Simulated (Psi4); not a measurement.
# C2HClFIn (SMILES C#[C][In]([F])[Cl]) at M06-L/def2-SVP (core potential)

What is the energy change on altering one bond length of C2HClFIn at M06-L/def2-SVP (core potential)? 

The results are computed with Psi4 1.11.

10 further runs of the same task are left out: 8 that didn't finish, 2 set aside as unsound or not needed. Runs told in other sessions of the task aren't counted.

**1. The system as given**

C2HClFIn: 6 atoms, total charge 0, spin state singlet. As SMILES, `C#[C][In]([F])[Cl]`. The coordinates come from a PBE0-D4/def2-TZVP relaxation.

Bond lengths: C1–C2 1.206 Å, C2–In3 2.048 Å, In3–F4 1.933 Å, In3–Cl5 2.293 Å, C1–H6 1.067 Å. Angles: C1–C2–In3 179.4°, C2–In3–F4 120.7°, C2–In3–Cl5 127.6°, F4–In3–Cl5 111.7°, C2–C1–H6 179.8°.

**2. The energy at M06-L/def2-SVP (core potential)**

c2hclfin.inp

```
memory 2200 MB

molecule mol {
  C      1.088300     0.340300     1.700800
  C      0.438900     0.120100     0.708700
  In    -0.655800    -0.235700    -0.984700
  F     -1.773600    -1.806600    -1.123700
  Cl    -0.759200     1.049500    -2.880900
  H      1.661500     0.532400     2.579900
  symmetry c1
}

set basis def2-SVP
set puream true
set e_convergence 1e-09
set d_convergence 1e-08
set scf_type pk
set dft_radial_points 99
set dft_spherical_points 590

e, wfn = energy("m06-l", return_wfn=True)
print_variables()
```

Run with:

```
$ psi4 c2hclfin.inp c2hclfin.out -n 1
```

c2hclfin.out:

```text
[...]
    !!!  WARNING: ECP capability is in beta. Please check occupations closely.  !!!
[...]
  Running in c1 symmetry.
[...]
  Nuclear repulsion =  274.588230394353843
[...]
  Multiplicity = 1
[...]
  Nalpha       = 30
  Nbeta        = 30
[...]
    Number of basis functions: 91
[...]
   @RKS iter   1:  -826.48326744710062   -1.08452e+00   8.88254e-03 DIIS/ADIIS
[...]
   @RKS iter  13:  -826.83385013647501   -3.18323e-12   2.97601e-09 DIIS
[...]
    Orbital Energies [Eh]
    ---------------------
    Doubly Occupied:
       1A   -101.132716     2A    -24.445484     3A    -10.093187
       4A    -10.081300     5A     -9.401813     6A     -7.111975
       7A     -7.105761     8A     -7.104965     9A     -4.642177
      10A     -3.066818    11A     -3.055846    12A     -3.053113
      13A     -1.070978    14A     -0.804714    15A     -0.777481
      16A     -0.770326    17A     -0.768180    18A     -0.761868
      19A     -0.733721    20A     -0.713850    21A     -0.523736
      22A     -0.438707    23A     -0.365366    24A     -0.347552
      25A     -0.328184    26A     -0.313991    27A     -0.301361
      28A     -0.292822    29A     -0.291947    30A     -0.289169
[...]
  @RKS Final Energy:  -826.83385013647501
   => Energetics <=
    Nuclear Repulsion Energy =            274.5882303943538432
    One-Electron Energy =               -1759.7395060559274498
    Two-Electron Energy =                 725.1677953523062570
    DFT Exchange-Correlation Energy =     -66.8503698272076434
    Empirical Dispersion Energy =           0.0000000000000000
    VV10 Nonlocal Energy =                  0.0000000000000000
    Total Energy =                       -826.8338501364750073
[...]
 Multipole Moments:
 ------------------------------------------------------------------------------------
     Multipole            Electronic (a.u.)      Nuclear  (a.u.)        Total (a.u.)
 ------------------------------------------------------------------------------------
 L = 1.  Multiply by 2.5417464519 to convert [e a0] to [Debye]
 Dipole X            :         -6.7468122            7.4796576            0.7328454
 Dipole Y            :        -10.3621115           10.7658489            0.4037375
 Dipole Z            :          0.3186942            0.5966822            0.9153765
 Magnitude           :                                                    1.2401534
[...]
```

It took 28 s on 1 thread of Intel Xeon Platinum 8488C (Sapphire Rapids), shared host; peak memory 1.1 GiB.

**3. The distorted shape: energy and forces at M06-L/def2-SVP (core potential)**

c2hclfin.py

```python
import psi4

psi4.set_memory(2200000000)
psi4.set_num_threads(1)
psi4.core.set_output_file('psi4.out', False)

molecule = psi4.geometry("""
C      1.119318    -0.045235     2.269623
C      0.469918    -0.265435     1.277523
In    -0.624782    -0.621235    -0.415877
F     -1.742582    -2.192135    -0.554877
Cl    -0.759200     1.049500    -2.880900
H      1.692518     0.146865     3.148723
symmetry c1
no_reorient
no_com
""")

psi4.set_options({
    'basis': 'def2-SVP',
    'puream': True,
    'e_convergence': 1e-09,
    'd_convergence': 1e-08,
    'scf_type': 'pk',
    'dft_radial_points': 99,
    'dft_spherical_points': 590,
})

e, wfn = psi4.gradient('m06-l', molecule=molecule, return_wfn=True)
psi4.oeprop(wfn, 'WIBERG_LOWDIN_INDICES', 'QUADRUPOLE', 'MULLIKEN_CHARGES', title='M06-L')
print('gradient / Eh bohr^-1')
print(e.np.round(6))
print(f'energy = {wfn.energy():.10f} Eh')
```

Run with:

```
$ python c2hclfin.py
```

psi4.out, cut to the lines that bear on the results:

```text
[...]
  Running in c1 symmetry.
[...]
  Nuclear repulsion =  248.938446878480789
[...]
  Multiplicity = 1
[...]
  Nalpha       = 30
  Nbeta        = 30
[...]
    Number of basis functions: 91
[...]
   @RKS iter   1:  -826.44208053796081   -1.18990e+00   8.80085e-03 DIIS/ADIIS
[...]
   @RKS iter  13:  -826.78501582557305   -2.68301e-11   9.73607e-09 DIIS
[...]
  @RKS Final Energy:  -826.78501582557305
   => Energetics <=
    Nuclear Repulsion Energy =            248.9384468784807893
    One-Electron Energy =               -1708.4193682594022903
    Two-Electron Energy =                 699.4525774617657135
    DFT Exchange-Correlation Energy =     -66.7566719064173242
    Empirical Dispersion Energy =           0.0000000000000000
    VV10 Nonlocal Energy =                  0.0000000000000000
    Total Energy =                       -826.7850158255730548
[...]
  -Total Gradient:
     Atom            X                  Y                   Z
    ------   -----------------  -----------------  -----------------
       1       -0.012515838206    -0.004701195673    -0.018540273382
       2        0.009336388980     0.000532720273     0.017741335110
       3        0.002922145823    -0.029854421752     0.045070935189
       4        0.005946741610     0.006263263591     0.003497774098
       5       -0.002700644288     0.028520016815    -0.042879896491
       6       -0.003140783311    -0.000725944875    -0.005235480773
[...]
 Multipole Moments:
 ------------------------------------------------------------------------------------
     Multipole            Electronic (a.u.)      Nuclear  (a.u.)        Total (a.u.)
 ------------------------------------------------------------------------------------
 L = 1.  Multiply by 2.5417464519 to convert [e a0] to [Debye]
 Dipole X            :         58.4334515          -57.6028699            0.8305817
 Dipole Y            :         31.3190293          -31.4654612           -0.1464319
 Dipole Z            :         74.1544329          -72.3217293            1.8327036
 Magnitude           :                                                    2.0174515
 L = 2.  Multiply by 1.3450342976 to convert [e a0^2] to [Debye ang]
 Quadrupole XX       :       -241.7186804          203.6651910          -38.0534894
 Quadrupole XY       :       -103.4960255          100.6388739           -2.8571516
[...]
  Mulliken Charges: (a.u.)
   Center  Symbol    Alpha    Beta     Spin     Total
[...]
```

On the terminal:

```text
gradient / Eh bohr^-1
[[-0.012516 -0.004701 -0.01854 ]
 [ 0.009336  0.000533  0.017741]
 [ 0.002922 -0.029854  0.045071]
 [ 0.005947  0.006263  0.003498]
 [-0.002701  0.02852  -0.04288 ]
 [-0.003141 -0.000726 -0.005235]]
energy = -826.7850158256 Eh
```

Run time: 29 s. Hardware: 1 thread of Intel Xeon Platinum 8488C (Sapphire Rapids), shared host; peak memory 1.1 GiB.

**4. What came out**

At M06-L/def2-SVP (core potential):

| quantity | value |
| --- | --- |
| first shape: total energy | -826.83385 Eh |
| first shape: dipole moment | 3.15 D |
| first shape: HOMO energy | -7.87 eV |
| first shape: LUMO energy | -2.40 eV |
| first shape: HOMO–LUMO gap | 5.47 eV |
| distorted shape: total energy | -826.78502 Eh |
| distorted shape: dipole moment | 5.13 D |
| distorted shape: HOMO energy | -6.56 eV |
| distorted shape: LUMO energy | -4.42 eV |
| distorted shape: HOMO–LUMO gap | 2.13 eV |
| distorted shape: largest force on an atom | 2.784 eV/Å |
| energy change with the In3–Cl5 bond stretched from 2.293 to 2.981 Å | 1.329 eV |

In words: With the In3–Cl5 bond stretched from 2.293 to 2.981 Å the energy rises by 1.33 eV (31 kcal/mol). The first shape isn't relaxed at this level, so the change isn't measured from a minimum. Mulliken charges (distorted shape) run from -0.43 on F4 to +0.92 on In3.
